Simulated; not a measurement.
# Sn3TePt: from a guess to a relaxed structure, part 2 of 2

The task: take a trial cell of Sn3TePt to zero force and stress.

DFT PBE, scalar-relativistic, plane waves, PAW. The steps go on from the part before.

## Step 4: Relaxation on the finer mesh

The end of the coarse run is made exact in the group found at a tolerance of 0.06 Å and reduced to its primitive cell.

Contents of input.yaml:

```yaml
crystal:
  lattice:
    - [5.3096706356, 0.0, 0.0]
    - [0.0, 5.3096706356, 0.0]
    - [0.0, 0.0, 5.3096706356]
  atoms:
    - { symbol: Sn, position: [0.5, 0.5, 0.0] }
    - { symbol: Sn, position: [0.5, 0.0, 0.5] }
    - { symbol: Sn, position: [0.0, 0.5, 0.5] }
    - { symbol: Te, position: [0.0, 0.0, 0.0] }
    - { symbol: Pt, position: [0.5, 0.5, 0.5] }
basis:
  ecutwfc: 420
kpoints:
  mp_grid: { grid: [8, 8, 8] }
hamiltonian:
  xc: pbe
scf:
  occupations: { method: gaussian, width: 0.1 }
output:
  forces: true
  stress: true
  eigenvalues: true
  write_density: true
  write_potential: true
  elf: true
  volumetric_format: npy
relax:
  adjacent_minimum: "off"
  f_tol: 0.01
  max_steps: 80
  cell: { stress_tol: 0.05 }
```

On the command line:

```console
> dft run input.yaml --threads 1 --pin off --max-ram 2560MiB --backend cpu --events-out ev --progress --plain --runs-dir out
```

The program printed:

```text
Warning: RAYON_NUM_THREADS=1 ignored (pool sized by the plan → 1); use --threads N
Engine: dft, x86_64-unknown-linux-gnu
Pseudopotentials: kind: paw
Pseudopotential: Sn, paw, valence charge 14, recommended cutoff 420 eV (normal), Sn.paw
Pseudopotential: Te, paw, valence charge 16, recommended cutoff 420 eV (normal), Te.paw
Pseudopotential: Pt, paw, valence charge 18, recommended cutoff 420 eV (normal), Pt.paw
Functional definition: PBE
  parameter kappa = 0.804
  parameter beta = 0.06672455060314922
  exchange = pbe_x(kappa = kappa, mu = beta*pi^2/3)
  correlation = pbe_c(beta = beta)
Crystal: 5 atoms, lattice volume = 149.693 Å³
Basis set: ecut = 420 eV, 2945 PW (Γ), exchange–correlation on 72×72×72 points (8 copies of the dense FFT grid, shifted against one another)
Bands: 46, of which v1, the nominal top of the filled ones, is band 38 counted from 1 (37 counted from 0)
Symmetry: 48 space group operations
Space group: Pm-3m (ITA 221), of the structure as read, at distance tolerance 5.3e-5 Å
k-points: 35 of 512
Non-local potential: Sn, projectors of the file, l = 0: 2, l = 1: 2, l = 2: 2, l = 3: 2
Non-local potential: Te, projectors of the file, l = 0: 2, l = 1: 2, l = 2: 2, l = 3: 2
Non-local potential: Pt, projectors of the file, l = 0: 3, l = 1: 2, l = 2: 2, l = 3: 1
PAW form: soft (Blöchl's): semilocal exchange-correlation on the pseudo side does not see the compensation charge
PAW one-centre angular grid: Sn, 590 points (default); XC on 64 Gauss nodes
PAW one-centre angular grid: Te, 590 points (default); XC on 64 Gauss nodes
PAW one-centre angular grid: Pt, 590 points (default); XC on 64 Gauss nodes
Initial density: superposition of atomic densities (neutral atoms: chi_scale 0, normalization atom), corrected by the library's trained network
Initial wavefunctions: pseudopotential atomic-orbital guess
Functional: x = pbe(κ = 0.804, μ = 0.2195149727645171), c = pbe(β = 0.06672455060314922)
SCF iter   1: F=—  HF=-37575.926009 eV  |F-HF|=—  |Δ(HF+E_count)|=         —  Δρ=2.34e-3  dr2=1.71e-2  ethr=1.77e-3  ⟨swp⟩=7.6  Hψ=6474  notcnv=0
preconditioner: auto → Kerker (q_TF=auto, 2.437 Å⁻¹)  [metal: Δε(μ)=0.029 eV  Ē_g=16.037 eV  σ=0.100 eV  W_gap=0.16  n_scr=32 (ndim 8)  ℏωp=23.1 eV  f_vac=0.000  D(μ)=3.86/eV (n_scr^D=26)]
SCF iter   2: F=—  HF=-37575.924589 eV  |F-HF|=—  |Δ(HF+E_count)|=   1.42e-3  Δρ=1.46e-3  dr2=5.39e-3  ethr=2.26e-5  ⟨swp⟩=2.0  Hψ=2324  notcnv=0
SCF iter   3: F=—  HF=-37575.923961 eV  |F-HF|=—  |Δ(HF+E_count)|=   6.29e-4  Δρ=5.37e-4  dr2=1.04e-3  ethr=7.10e-6  ⟨swp⟩=2.0  Hψ=1967  notcnv=0
SCF iter   4: F=—  HF=-37575.923852 eV  |F-HF|=—  |Δ(HF+E_count)|=   1.09e-4  Δρ=1.37e-4  dr2=3.29e-5  ethr=1.36e-6  ⟨swp⟩=2.0  Hψ=1970  notcnv=0
SCF iter   5: F=—  HF=-37575.923809 eV  |F-HF|=—  |Δ(HF+E_count)|=   4.33e-5  Δρ=4.56e-5  dr2=6.18e-6  ethr=4.33e-8  ⟨swp⟩=2.0  Hψ=2741  notcnv=0
SCF iter   6: F=—  HF=-37575.923810 eV  |F-HF|=—  |Δ(HF+E_count)|=   7.29e-7  Δρ=1.54e-5  dr2=3.97e-7  ethr=8.13e-9  ⟨swp⟩=2.0  Hψ=2036  notcnv=0
SCF iter   7: F=-37575.923810 eV  HF=-37575.923810 eV  |F-HF|=9.17e-10  |Δ(HF+E_count)|=   1.76e-7  Δρ=3.75e-6  dr2=2.34e-8  ethr=1.32e-10  ⟨swp⟩=15.7  Hψ=12282  notcnv=0
SCF 1 converged in 7 iterations: F = -37575.923810 eV  dr2 = 2.34e-8
relax step   1: F+E_penalty+E_count = -37575.92380968 eV  Δ(F+E_penalty+E_count) = +0.000e0 eV  max|allowed force component| = 6.742e-29 eV/Å  Δτ_max = 0.0000 Å  P = -0.637 GPa  Ω = 149.693 Å³  (7 SCF iters, dr2 threshold 1.00e-7 eV, accepted)
Crystal: 5 atoms, lattice volume = 147.402 Å³
Basis set: ecut = 420 eV, 2897 PW (Γ), exchange–correlation on 72×72×72 points (8 copies of the dense FFT grid, shifted against one another)
Initial density: handed on by an earlier stage of this run
Initial wavefunctions: those handed on with the density
iter 1 solved again at ethr=2.31e-6 eV; its pass at ethr=3.10e-3 eV (dr2=1.76e-3 eV) is discarded
SCF iter   1: F=—  HF=-37575.927877 eV  |F-HF|=—  |Δ(HF+E_count)|=         —  Δρ=8.81e-4  dr2=1.84e-3  ethr=2.31e-6  ⟨swp⟩=2.9  Hψ=7596  notcnv=0
preconditioner: auto → Kerker (q_TF=auto, 2.443 Å⁻¹)  [metal: Δε(μ)=0.041 eV  Ē_g=16.102 eV  σ=0.100 eV  W_gap=0.23  n_scr=32 (ndim 8)  ℏωp=23.3 eV  f_vac=0.000  D(μ)=3.58/eV (n_scr^D=26)]
SCF iter   2: F=—  HF=-37575.927567 eV  |F-HF|=—  |Δ(HF+E_count)|=   3.10e-4  Δρ=3.07e-4  dr2=9.97e-5  ethr=2.31e-6  ⟨swp⟩=2.0  Hψ=1946  notcnv=0
SCF iter   3: F=—  HF=-37575.927514 eV  |F-HF|=—  |Δ(HF+E_count)|=   5.34e-5  Δρ=1.68e-4  dr2=3.38e-5  ethr=1.31e-7  ⟨swp⟩=1.3  Hψ=1662  notcnv=0
SCF iter   4: F=—  HF=-37575.927512 eV  |F-HF|=—  |Δ(HF+E_count)|=   1.38e-6  Δρ=2.23e-5  dr2=1.42e-6  ethr=4.45e-8  ⟨swp⟩=2.0  Hψ=2794  notcnv=0
SCF iter   5: F=-37575.927512 eV  HF=-37575.927512 eV  |F-HF|=2.85e-8  |Δ(HF+E_count)|=   1.79e-8  Δρ=6.98e-6  dr2=8.59e-8  ethr=6.58e-10  ⟨swp⟩=12.4  Hψ=11974  notcnv=0
SCF 2 converged in 5 iterations: F = -37575.927512 eV  dr2 = 8.59e-8
relax step   2: F+E_penalty+E_count = -37575.92751230 eV  Δ(F+E_penalty+E_count) = -3.703e-3 eV  max|allowed force component| = 1.315e-29 eV/Å  Δτ_max = 0.0000 Å  P = +0.222 GPa  Ω = 147.402 Å³  energy of the carried Pulay correction = +6.337e-4 eV  (5 SCF iters, dr2 threshold 5.00e-7 eV, accepted)
Crystal: 5 atoms, lattice volume = 147.987 Å³
iter 1 solved again at ethr=1.45e-7 eV; its pass at ethr=3.10e-3 eV (dr2=1.10e-4 eV) is discarded
SCF iter   1: F=—  HF=-37575.927811 eV  |F-HF|=—  |Δ(HF+E_count)|=         —  Δρ=2.25e-4  dr2=1.21e-4  ethr=1.45e-7  ⟨swp⟩=3.0  Hψ=7455  notcnv=0
preconditioner: auto → Kerker (q_TF=auto, 2.441 Å⁻¹)  [metal: Δε(μ)=0.037 eV  Ē_g=16.085 eV  σ=0.100 eV  W_gap=0.21  n_scr=32 (ndim 8)  ℏωp=23.2 eV  f_vac=0.000  D(μ)=3.64/eV (n_scr^D=26)]
SCF iter   2: F=—  HF=-37575.927744 eV  |F-HF|=—  |Δ(HF+E_count)|=   6.72e-5  Δρ=8.18e-5  dr2=6.67e-6  ethr=1.45e-7  ⟨swp⟩=2.0  Hψ=1952  notcnv=0
SCF iter   3: F=—  HF=-37575.927744 eV  |F-HF|=—  |Δ(HF+E_count)|=   1.47e-7  Δρ=4.36e-5  dr2=2.12e-6  ethr=8.77e-9  ⟨swp⟩=1.5  Hψ=1648  notcnv=0
SCF iter   4: F=-37575.927743 eV  HF=-37575.927743 eV  |F-HF|=3.24e-8  |Δ(HF+E_count)|=   9.48e-8  Δρ=5.53e-6  dr2=7.95e-8  ethr=1.62e-10  ⟨swp⟩=9.5  Hψ=12427  notcnv=0
SCF 3 converged in 4 iterations: F = -37575.927743 eV  dr2 = 7.95e-8
relax step   3: F+E_penalty+E_count = -37575.92774338 eV  Δ(F+E_penalty+E_count) = -2.311e-4 eV  max|allowed force component| = 1.920e-29 eV/Å  Δτ_max = 0.0000 Å  P = -0.005 GPa  Ω = 147.987 Å³  energy of the carried Pulay correction = +4.709e-4 eV  (4 SCF iters, dr2 threshold 1.23e-7 eV, accepted)
Initial wavefunctions: pseudopotential atomic-orbital guess (no wavefunctions were taken with the density)
iter 1 solved again at ethr=9.29e-8 eV; its pass at ethr=3.10e-3 eV (dr2=7.06e-5 eV) is discarded
SCF iter   1: F=—  HF=-37575.927299 eV  |F-HF|=—  |Δ(HF+E_count)|=         —  Δρ=1.88e-5  dr2=1.66e-7  ethr=9.29e-8  ⟨swp⟩=4.0  Hψ=11173  notcnv=0
preconditioner: auto → Kerker (q_TF=auto, 2.441 Å⁻¹)  [metal: Δε(μ)=0.038 eV  Ē_g=16.085 eV  σ=0.100 eV  W_gap=0.21  n_scr=32 (ndim 8)  ℏωp=23.2 eV  f_vac=0.000  D(μ)=3.64/eV (n_scr^D=26)]
SCF iter   2: F=—  HF=-37575.927252 eV  |F-HF|=—  |Δ(HF+E_count)|=   4.73e-5  Δρ=1.03e-5  dr2=6.33e-8  ethr=2.18e-10  ⟨swp⟩=2.5  Hψ=2932  notcnv=0
SCF iter   3: F=—  HF=-37575.927252 eV  |F-HF|=—  |Δ(HF+E_count)|=   2.56e-8  Δρ=1.71e-6  dr2=7.31e-9  ethr=8.33e-11  ⟨swp⟩=2.1  Hψ=2914  notcnv=0
SCF iter   4: F=—  HF=-37575.927252 eV  |F-HF|=—  |Δ(HF+E_count)|=  2.18e-10  Δρ=6.01e-7  dr2=6.34e-10  ethr=9.61e-12  ⟨swp⟩=2.0  Hψ=1857  notcnv=0
SCF iter   5: F=—  HF=-37575.927252 eV  |F-HF|=—  |Δ(HF+E_count)|=  8.73e-11  Δρ=2.51e-7  dr2=1.78e-10  ethr=1.00e-12  ⟨swp⟩=2.0  Hψ=2069  notcnv=0
SCF iter   6: F=-37575.927252 eV  HF=-37575.927252 eV  |F-HF|=0.00e0  |Δ(HF+E_count)|=  1.46e-11  Δρ=8.67e-8  dr2=9.24e-12  ethr=1.00e-12  ⟨swp⟩=8.8  Hψ=7996  notcnv=0
SCF 4 converged in 6 iterations: F = -37575.927252 eV  dr2 = 9.24e-12
relax step   4: F+E_penalty+E_count = -37575.92725172 eV  Δ(F+E_penalty+E_count) = +4.917e-4 eV  max|allowed force component| = 2.875e-29 eV/Å  Δτ_max = 0.0000 Å  P = -0.004 GPa  Ω = 147.987 Å³  stress off target by 4.34e-3 GPa  SCF on the basis re-selected at this cell (its energy is not comparable with the rows above)  (6 SCF iters)
basis re-selected at this cell: Δ(F+E_penalty+E_count) = +4.917e-4 eV, ΔP = +0.001 GPa vs the last step (what re-selecting the basis moved, of the pressure what is left beyond the Pulay correction that the steps carried, after the strain that the cell walked since its last selection, with what the two solves' SCF thresholds leave and, on support functions, any second-order correction that the steps lacked; it is no measure of the basis error at this ecutwfc). This SCF's stress stands 4.34e-3 GPa from its target on what of the cell is left free (relax.cell.stress_tol is 5.00e-2 GPa) and its largest allowed force component is 2.88e-29 eV/Å (relax.f_tol is 1.00e-2 eV/Å): within both
SCF converged after 6 iterations
Free energy (F): -37575.927252 eV
Harris-Foulkes:  -37575.927252 eV  (|F-HF|=0.00e0)
Internal energy: -37575.909075 eV  (E = F + TS)
E sigma→0 (E₀):  -37575.918163 eV
Entropy (-TS):   -0.018177 eV (-3.635 meV/atom)
Fermi energy:    10.278603 eV
--- Per-component energies (eV) ---
  E_band       = -905.811992
  E_kinetic    = 1374.714689
  E_local      = -7054.340479  (includes V_loc(G=0)·N_el)
  E_nonlocal   = -208.522834
  E_hartree    = 3702.774744
  E_xc         = -1532.936069
  E_vxc        = -693.442589  (∫ρ·V_xc dr)
  E_paw        = -26522.385533  (= ΣΔE_a)
  E_vpaw       = -1729.770150  (= ΣTr[D̂ρ^β])
  E_aug_tail   = 0.000006  (compensation charges beyond the density's cutoff)
  E_ewald      = -7335.213599
  E_smearing   = -0.018177  (= −TS)
  E_closure    = -0.000000  (closes the sum)
  Σ components = -37575.927252   (vs F -37575.927252, Δ=0.00e0)
--- Forces (eV/Å), atoms counted from 1 ---
  atom   1  Sn     0.00000000     0.00000000     0.00000000
  atom   2  Sn    -0.00000000     0.00000000    -0.00000000
  atom   3  Sn     0.00000000     0.00000000     0.00000000
  atom   4  Te    -0.00000000    -0.00000000     0.00000000
  atom   5  Pt    -0.00000000     0.00000000     0.00000000
  max |Σ_I F_I| component: 4.56e-29 eV/Å
--- Stress (GPa, compression-positive) ---
       -0.004340      -0.000000      -0.000000
       -0.000000      -0.004340      -0.000000
       -0.000000      -0.000000      -0.004340
  P = ⅓ Tr σ = -0.0043 GPa (-0.043 kbar)
--- Band table (eV; the first three rows and the last of 35) ---
  k-point 0: bands = ["-88.8313", "-43.1029", "-43.1029", "-43.1029", "-26.5456", "-26.5456", "-26.5456", "-26.5440", "-26.5440", "-11.9573", "-11.9573", "-11.9390", "-11.9390", "-11.9390", "-11.9153", "-11.8890", "-11.8644", "-11.8644", "-11.8644", "-11.8468", "-11.8468", "-11.7746", "-11.7746", "-11.7746", "-1.2409", "1.1430", "2.7732", "2.7732", "6.3865", "6.3865", "6.3865", "6.4202", "6.4202", "6.4202", "8.5956", "8.5956", "9.5255", "9.5255", "9.5255", "11.2675", "11.2675", "11.2675", "11.7160", "13.9351", "13.9351", "13.9351"]
  k-point 1: bands = ["-88.8313", "-43.1030", "-43.1028", "-43.1028", "-26.5456", "-26.5456", "-26.5456", "-26.5440", "-26.5440", "-11.9572", "-11.9559", "-11.9388", "-11.9388", "-11.9387", "-11.9166", "-11.8858", "-11.8647", "-11.8610", "-11.8610", "-11.8467", "-11.8441", "-11.7779", "-11.7779", "-11.7746", "-1.1829", "1.1040", "2.7359", "2.7826", "6.1884", "6.1884", "6.2730", "6.3873", "6.6735", "6.6735", "8.4667", "8.6105", "9.4225", "9.4225", "9.4986", "10.9836", "11.2473", "11.2473", "12.2603", "13.6310", "13.7597", "13.7597"]
  k-point 2: bands = ["-88.8313", "-43.1034", "-43.1028", "-43.1028", "-26.5456", "-26.5456", "-26.5456", "-26.5440", "-26.5439", "-11.9569", "-11.9519", "-11.9385", "-11.9385", "-11.9381", "-11.9204", "-11.8799", "-11.8653", "-11.8510", "-11.8510", "-11.8467", "-11.8360", "-11.7873", "-11.7873", "-11.7746", "-1.0222", "0.9567", "2.7200", "2.8057", "5.8047", "6.0241", "6.0241", "6.3891", "7.0134", "7.0134", "8.2602", "8.6547", "9.0810", "9.0810", "9.7860", "10.4527", "11.3458", "11.3458", "12.6183", "13.3263", "13.3263", "13.7089"]
  k-point 34: bands = ["-88.8312", "-43.1041", "-43.1041", "-43.1041", "-26.5457", "-26.5457", "-26.5457", "-26.5439", "-26.5439", "-11.9558", "-11.9469", "-11.9469", "-11.9469", "-11.9292", "-11.9292", "-11.8407", "-11.8407", "-11.8407", "-11.8069", "-11.8069", "-11.8069", "-11.8028", "-11.8028", "-11.8028", "-0.3772", "2.8196", "2.8196", "2.8196", "3.6469", "5.0128", "5.0128", "5.0128", "5.1632", "5.1632", "7.4594", "7.4594", "7.4594", "12.5178", "12.5178", "12.5178", "13.8330", "13.8330", "13.8330", "16.1335", "16.6611", "16.6611"]
--- Relaxed structure (3 steps of the walk, 3 accepted, 1 SCFs on fresh bases) ---
  F+E_penalty+E_count = -37575.92725172 eV   max|allowed force component| = 2.875e-29 eV/Å   (the final SCF, on the basis selected at the relaxed cell)
  cell:  # Å, volume = 147.9869 Å³
    - [5.289416332779786, -6.7407548053553255e-34, 3.209883240645393e-35]
    - [-6.7407548053553255e-34, 5.289416332779786, 0.0]
    - [1.6049416203226964e-34, 0.0, 5.289416332779786]
  atoms:
    - { symbol: Sn, position: [0.5, 0.5, 7.556691038519226e-38] }
    - { symbol: Sn, position: [0.5, 8.690194694008437e-37, 0.5] }
    - { symbol: Sn, position: [-2.5692749530302762e-36, 0.5, 0.5] }
    - { symbol: Te, position: [3.0982433256309524e-36, -2.644841863385504e-37, -6.801021934392377e-37] }
    - { symbol: Pt, position: [0.5, 0.5, 0.5] }
```

Run time: 48 s. Hardware: 1 thread of Intel Xeon Platinum 8488C (Sapphire Rapids), shared host; peak memory 0.57 GiB.

Relaxation path:

```
step  E - E(step 1) (eV/cell)  largest force component (eV/Å)  pressure (GPa)  volume (Å³)
   1                   0.0000                          0.0000           -0.64       149.69
   2                  -0.0037                          0.0000            0.22       147.40
   3                  -0.0039                          0.0000           -0.01       147.99
   4                  -0.0034                          0.0000            0.00       147.99
```

Step 1 is the start. Step 4 repeats the geometry before it on a plane-wave basis chosen anew for that cell, so its energy need not be comparable with the rows above.

|  | before | after | change |
| --- | --- | --- | --- |
| a (Å) | 5.310 | 5.289 | -0.4 % |
| b (Å) | 5.310 | 5.289 | -0.4 % |
| c (Å) | 5.310 | 5.289 | -0.4 % |
| volume (Å³/atom) | 29.94 | 29.60 | -1.1 % |
| shortest distance (Å) | 2.655 | 2.645 | -0.4 % |
| space group (0.01 Å) | Pm-3m | Pm-3m | same |

Forces and stress were held to the start's 48 operations: a distortion of lower symmetry was not tested.

Density in a lattice plane of the grid's cell (edges 5.29 and 5.29 Å, at 0.500 of the third edge), which holds Sn and Pt.

Ten even steps from '0' (0.03 e/Å³) to '9' (15.08 e/Å³):
```
000000000135753100000000
000000000012221000000000
000000000000000000000000
000000000000000000000000
000000000000000000000000
000000000000000000000000
000000000001110000000000
321000000123432100000012
753100000246664200000135
974100000246764200000147
753100000246664200000135
321000000123432100000012
000000000001110000000000
000000000000000000000000
000000000000000000000000
000000000000000000000000
000000000000000000000000
000000000012221000000000
000000000135753100000000
000000000148984100000000
```
Columns run along the first of these edges and rows up along the second, over one cell in 24 and 20 even steps from the bottom left corner. Atoms in the plane (fractional): Sn at (0.50, 0.00), Sn at (1.00, 0.50), Pt at (0.50, 0.50).

ELF in the same plane.

Ten even steps from ' ' (0.00) to '@' (0.68):
```
........::--======--..      ..--======--::......
..........--========--::..::--========--........
..........::--======================--::........
----::::::::--==++++++++++++++++++==--::::::::--
========------==++++++++++++++++++==------======
================================================
========++++++======++******++======++++++======
..::--==++++++====**%%%%@@%%%%**====++++++==--::
    ..--==++++==++##@@@@@@@@@@##++==++++==--..  
      ::==++++==++%%@@@@@@@@@@%%++==++++==::    
    ..--==++++==++##@@@@@@@@@@##++==++++==--..  
..::--==++++++====**%%%%@@%%%%**====++++++==--::
========++++++======++******++======++++++======
================================================
========------==++++++++++++++++++==------======
----::::::::--==++++++++++++++++++==--::::::::--
..........::--======================--::........
..........--========--::..::--========--........
........::--======--..      ..--======--::......
........::--====++--          --++====--::......
```
Columns run along the first of these edges and rows up along the second, over one cell in 24 and 20 even steps from the bottom left corner. Atoms in the plane (fractional): Sn at (0.50, 0.00), Sn at (1.00, 0.50), Pt at (0.50, 0.50).

Both are smooth fields of the valence electrons: close to the nuclei they are not physical.

The highest ELF values outside the cores: 0.68 beside Te, off the lines to its neighbours, 1.4 Å from Te.

## Step 5: Variant: occupations.width 0.025, preconditioner kerker_dos

input.yaml, as its differences from that of step 4:

```diff
@@ -18,11 +18,8 @@
 scf:
-  occupations: { method: gaussian, width: 0.1 }
+  occupations: { method: gaussian, width: 0.025 }
+  mixing: { preconditioner: kerker_dos }
 output:
   forces: true
+  eigenvalues: true
   stress: true
-  eigenvalues: true
-  write_density: true
-  write_potential: true
-  elf: true
-  volumetric_format: npy
 relax:
```

On the command line:

```console
> dft run input.yaml --threads 1 --pin off --max-ram 2560MiB --backend cpu --events-out ev --progress --plain --runs-dir out
```

The program printed (excerpt; [...] marks lines left out):

```text
Warning: RAYON_NUM_THREADS=1 ignored (pool sized by the plan → 1); use --threads N
[...]
[... 5 set-up lines as earlier in the session ...]
[...]
Crystal: 5 atoms, lattice volume = 149.693 Å³
Basis set: ecut = 420 eV, 2945 PW (Γ), exchange–correlation on 72×72×72 points (8 copies of the dense FFT grid, shifted against one another)
Bands: 46, of which v1, the nominal top of the filled ones, is band 38 counted from 1 (37 counted from 0)
[... 2 set-up lines as earlier in the session ...]
k-points: 35 of 512
[...]
       -0.006139       0.000000      -0.000000
        0.000000      -0.006139      -0.000000
       -0.000000      -0.000000      -0.006139
  P = ⅓ Tr σ = -0.0061 GPa (-0.061 kbar)
--- Band table (eV; the first three rows and the last of 35) ---
[...]
--- Relaxed structure (3 steps of the walk, 3 accepted, 1 SCFs on fresh bases) ---
  F+E_penalty+E_count = -37575.91763095 eV   max|allowed force component| = 2.556e-29 eV/Å   (the final SCF, on the basis selected at the relaxed cell)
  cell:  # Å, volume = 147.8744 Å³
    - [5.28807613104236, 8.185202263645752e-34, -2.5679065925163143e-34]
    - [8.185202263645752e-34, 5.28807613104236, -2.5679065925163143e-34]
    - [-2.5679065925163143e-34, -2.5679065925163143e-34, 5.28807613104236]
  atoms:
    - { symbol: Sn, position: [0.5, 0.5, 1.3224209315827905e-37] }
    - { symbol: Sn, position: [0.5, 9.068029245513933e-37, 0.5] }
    - { symbol: Sn, position: [-2.418141132367922e-36, 0.5, 0.5] }
    - { symbol: Te, position: [3.2493771463482785e-36, -2.2670073118526655e-37, -7.1788564861121525e-37] }
    - { symbol: Pt, position: [0.5, 0.5, 0.5] }
```

It took 42 s on 1 thread of Intel Xeon Platinum 8488C (Sapphire Rapids), shared host; peak memory 0.56 GiB.

| run | ending | energy change | pressure (GPa) | gap (eV) | force (eV/Å) | cycles | time |
| --- | --- | --- | --- | --- | --- | --- | --- |
| step 4 | converged | 0 | 0.0 | 0.00 | 0.00 | - | 48 s |
| variant | converged | +0.3 meV/atom (σ→0) | 0.0 | 0.00 | 0.00 | - | 42 s |

Changing the smearing and mixing moves the energy by +0.3 meV/atom (σ→0 values), and the final volume goes from 147.99 to 147.87 Å³. Mixing only sets the path, so the shift comes from the other change.

## Step 6: Outcome

What follows sums up all 2 parts. Changes of volume or cell count from the first structure of part 1.

| quantity | value |
| --- | --- |
| symmetry at the end (tolerance 0.05 Å) | space group Pm-3m (No. 221) |
| conventional cell | a = 5.289 Å, b = 5.289 Å, c = 5.289 Å, α = 90.00°, β = 90.00°, γ = 90.00° |
| volume | 29.60 Å³/atom |
| energy over the elements, grey Sn | -0.06 eV/atom |
| gap on the mesh | none (metal) |

The space group Pm-3m (No. 221) is kept, and the volume per atom grows by 16.3 % from the first guess. A negative formation energy is needed for stability but isn't enough; other structures and compounds were not set against it here. No finished test with a distortion of lower symmetry is shown, so the end may be a saddle point. Spin-orbit coupling is left out for Pt, Te.
